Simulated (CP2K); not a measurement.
**GFN2-xTB run of C2H7AlOTe (SMILES CC([TeH])[O][AlH2])**

What is the energy difference between two shapes of C2H7AlOTe at GFN2-xTB? 

The calculation is run with CP2K 2026.2.

5 further runs of the same task are left out: 2 that didn't finish, 3 set aside as unsound or not needed.

## Step 1: The system as given

C2H7AlOTe has 12 atoms, charge 0, and is taken as a singlet. SMILES: `CC([TeH])[O][AlH2]`. Geometry: a rough force-field guess. This is one conformer, not always the lowest.

Bond lengths: C1–C2 1.521 Å, C2–Te3 2.160 Å, C2–O4 1.384 Å, O4–Al5 1.812 Å, C1–H6 1.036 Å, C1–H7 1.119 Å, C1–H8 1.146 Å, C2–H9 1.143 Å, Te3–H10 1.741 Å, Al5–H11 1.555 Å, Al5–H12 1.633 Å. Some angles: C1–C2–Te3 107.3°, C1–C2–O4 113.7°, Te3–C2–O4 109.8°, C2–O4–Al5 116.9°, C1–C2–H9 104.0°, Te3–C2–H9 111.8°, O4–C2–H9 110.1°, C2–C1–H6 113.8°, C2–C1–H7 108.0°, C2–C1–H8 106.4°.

## Step 2: The energy at GFN2-xTB

The input, molecule.xyz:

```xyz
12

C     -0.805500    -0.942200     1.466600
C     -0.047300    -0.379600     0.274700
Te     0.182200    -1.980700    -1.156600
O     -0.674200     0.699800    -0.324100
Al     0.386400     1.891700    -1.183500
H     -0.322400    -1.728500     1.936500
H     -1.825900    -1.240800     1.116800
H     -0.951600    -0.072300     2.198100
H      0.957500    -0.055500     0.713400
H      1.401400    -1.068000    -1.999700
H      0.772700     1.680000    -2.675300
H      1.003700     3.141100    -0.332900
```

The input, molecule.inp:

```
&global
  project_name molecule
  run_type ENERGY
  print_level MEDIUM
&end global
&force_eval
  method QUICKSTEP
  &dft
    ! Quickstep
    &qs
      method XTB
      eps_default 1.0E-10
      &xtb
        gfn_type TBLITE
        &tblite
          method GFN2
        &end tblite
        check_atomic_charges F
      &end xtb
    &end qs
    &poisson
      periodic NONE
      poisson_solver ANALYTIC
    &end poisson
    ! self-consistent field
    &scf
      scf_guess ATOMIC
      eps_scf 1.0E-07
      max_scf 150
      added_mos 8
      &diagonalization
        algorithm STANDARD
      &end diagonalization
      &mixing
        method DIRECT_P_MIXING
        alpha 0.4
      &end mixing
      &smear ON
        method FERMI_DIRAC
        electronic_temperature [K] 300
      &end smear
    &end scf
    &print
      &moments
        periodic F
        reference COM
        max_moment 1
      &end moments
      &mo ON
        energies T
        occupation_numbers T
        ndigits 6
        &each
          qs_scf 0
        &end each
        add_last NUMERIC
      &end mo
      &hirshfeld OFF
      &end hirshfeld
    &end print
  &end dft
  ! atoms, cell and kinds
  &subsys
    ! vacuum box
    &cell
      abc 13.2 15.1 14.9
      periodic NONE
    &end cell
    &topology
      coord_file_name molecule.xyz
      coord_file_format XYZ
      &center_coordinates
      &end center_coordinates
    &end topology
  &end subsys
&end force_eval
```

Command:

```
$ OMP_NUM_THREADS=1 cp2k.psmp -i molecule.inp -o molecule.out
```

Output, cut to the lines that bear on the results:

```text
CP2K| version string:                                       CP2K version 2026.2
[...]
 GLOBAL| Method name                                                        CP2K
[...]
 GLOBAL| Run type                                                         ENERGY
[...]
                             - Atoms:                                         12
[...]
                             - Spherical basis functions:                     37
[...]
 Number of electrons:                                                         30
[...]
  *** SCF run converged in    19 steps ***
[...]
  Fermi energy:                                                -0.27849093080210
[...]
 TB_DIPOLE| Moment [Debye]          0.77389684      -1.36330224      -0.22570311
 TB_DIPOLE| Derivative [a.u.]       0.00000000       0.00000000       0.00000000
[...]
 ENERGY| Total FORCE_EVAL ( QS ) energy [hartree]            -16.099857547360067
[...]
```

Wall time 1.2 s (1 thread of Intel Xeon 6975P-C (Granite Rapids), shared host); peak memory 0.19 GiB.

## Step 3: The distorted shape, same level

The input, molecule.xyz:

```xyz
12

C     -0.749520    -0.960833     1.403613
C     -0.115083    -0.405375     0.254184
Te     0.244224    -1.869718    -1.151054
O     -0.758142     0.748199    -0.320284
Al     0.330638     1.889080    -1.210862
H     -0.222878    -1.739580     1.976251
H     -1.803209    -1.256933     1.136209
H     -0.970566    -0.069435     2.168628
H      0.975078    -0.054849     0.729096
H      1.416238    -1.042145    -1.998045
H      0.833275     1.744693    -2.714710
H      1.055786     3.075802    -0.353265
```

The input, job.inp:

```
&FORCE_EVAL
  METHOD QUICKSTEP
  &DFT
    CHARGE 0
    MULTIPLICITY 1
    &QS
      METHOD XTB
      EPS_DEFAULT 1.0E-10
      &XTB
        GFN_TYPE TBLITE
        &TBLITE
          METHOD GFN2
        &END TBLITE
        CHECK_ATOMIC_CHARGES F
      &END XTB
    &END QS
    &POISSON
      PERIODIC NONE
      POISSON_SOLVER ANALYTIC
    &END POISSON
    &SCF
      SCF_GUESS ATOMIC
      EPS_SCF 1.0E-07
      MAX_SCF 150
      ADDED_MOS 8
      &DIAGONALIZATION
        ALGORITHM STANDARD
      &END DIAGONALIZATION
      &MIXING
        METHOD DIRECT_P_MIXING
        ALPHA 0.4
      &END MIXING
      &SMEAR ON
        METHOD FERMI_DIRAC
        ELECTRONIC_TEMPERATURE [K] 300
      &END SMEAR
    &END SCF
    &PRINT
      &MOMENTS
        PERIODIC F
        REFERENCE COM
        MAX_MOMENT 1
      &END MOMENTS
      &MO ON
        ENERGIES T
        OCCUPATION_NUMBERS T
        NDIGITS 6
        &EACH
          QS_SCF 0
        &END EACH
        ADD_LAST NUMERIC
      &END MO
      &HIRSHFELD OFF
      &END HIRSHFELD
    &END PRINT
  &END DFT
  # atoms, cell and kinds
  &SUBSYS
    &CELL
      ABC [angstrom] 13.2 14.9 14.9
      PERIODIC NONE
    &END CELL
    &TOPOLOGY
      COORD_FILE_NAME molecule.xyz
      COORD_FILE_FORMAT XYZ
      &CENTER_COORDINATES
      &END CENTER_COORDINATES
    &END TOPOLOGY
  &END SUBSYS
&END FORCE_EVAL

&GLOBAL
  PROJECT job
  RUN_TYPE ENERGY
  PRINT_LEVEL MEDIUM
&END GLOBAL
```

Command:

```
$ OMP_NUM_THREADS=1 cp2k.psmp job.inp > job.out
```

Output, cut to the lines that bear on the results:

```text
CP2K| version string:                                       CP2K version 2026.2
[...]
 GLOBAL| Method name                                                        CP2K
[...]
 GLOBAL| Run type                                                         ENERGY
[...]
                             - Atoms:                                         12
[...]
                             - Spherical basis functions:                     37
[...]
 Number of electrons:                                                         30
[...]
  *** SCF run converged in    20 steps ***
[...]
  Fermi energy:                                                -0.28246712481662
[...]
 TB_DIPOLE| Moment [Debye]          0.68655412      -1.90642721      -0.31832290
 TB_DIPOLE| Derivative [a.u.]       0.00000000       0.00000000       0.00000000
[...]
 ENERGY| Total FORCE_EVAL ( QS ) energy [hartree]            -16.079088049216026
[...]
```

Wall time 1.1 s (1 thread of Intel Xeon 6975P-C (Granite Rapids), shared host); peak memory 0.19 GiB.

## Step 4: Summary of results

Level: GFN2-xTB.

| quantity | value |
| --- | --- |
| first shape: total energy | -16.09986 Eh |
| first shape: dipole moment (from atomic charges alone) | 1.58 D |
| first shape: HOMO energy | -10.18 eV |
| first shape: LUMO energy | -6.68 eV |
| first shape: HOMO–LUMO gap | 3.50 eV |
| distorted shape: total energy | -16.07909 Eh |
| distorted shape: dipole moment (from atomic charges alone) | 2.05 D |
| distorted shape: HOMO energy | -10.35 eV |
| distorted shape: LUMO energy | -6.79 eV |
| distorted shape: HOMO–LUMO gap | 3.56 eV |
| energy change with the atoms displaced | 0.565 eV |

In words: With the atoms displaced the energy rises by 0.57 eV (13.0 kcal/mol). The first shape isn't relaxed at this level, so the change isn't measured from a minimum. The dipole (first shape) comes from point charges on the atoms alone, without atomic dipoles, so it is partial. The dipole (distorted shape) comes from point charges on the atoms alone, without atomic dipoles, so it is partial.
